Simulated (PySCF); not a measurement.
# C4H9NO2: the cost of one run

The runs use PySCF 2.14.0, with density-fitted response routines of our own; the level of theory stands in each step. All values are computed, except where a source is named. Atoms are numbered from 0 throughout.

## Step 1: Starting geometry

16 atoms, charge 0, multiplicity 1; geometry from: GFN2-xTB. The atoms were then displaced at random by about 0.01 Å, so the start is not that level's minimum.

Bonds of the start (Å): C0–C1 1.52, C1–C2 1.52, C1–C3 1.53, C1–N4 1.49, N4–O5 1.21, N4–O6 1.20, C0–H7 1.07, C0–H8 1.09, C0–H9 1.11, C2–H10 1.07, C2–H11 1.11, C2–H12 1.07, C3–H13 1.05, C3–H14 1.12, C3–H15 1.09.

## Step 2: Geometry optimisation at PBE0-D3(BJ)/def2-SVP

The job: settings as JSON, then the geometry in Å.

```
{"job": {"xc": "PBE0", "basis": "def2-SVP", "d3": "d3bj", "grid": 1, "shake": 0.01, "kind": "geom"}, "charge": 0, "multiplicity": 1}
C     -0.805650    -0.664160    -1.076620
C     -0.035390     0.019770     0.039080
C      1.096310     0.859240    -0.531100
C      0.490780    -0.986260     1.060190
N     -0.970840     0.979890     0.697550
O     -1.210740     0.841720     1.877750
O     -1.420070     1.858570     0.013800
H     -0.161200    -1.282920    -1.666000
H     -1.641430    -1.230520    -0.654860
H     -1.246550     0.115510    -1.731180
H      0.718650     1.631050    -1.172960
H      1.682980     1.337500     0.286650
H      1.764940     0.237570    -1.097930
H      1.117420    -1.689370     0.593260
H     -0.381310    -1.551350     1.489750
H      0.983050    -0.478640     1.883350
```

The run is started by

```sh
$ OMP_NUM_THREADS=1 python probes_run.py task.json out
```

One launch serves the whole session: the jobs run in the order shown.

Q: Estimate the wall time and peak memory of this first job on 1 thread of Intel Xeon 6975P-C, shared host.

About 41 s, with a peak of 0.6 GiB.
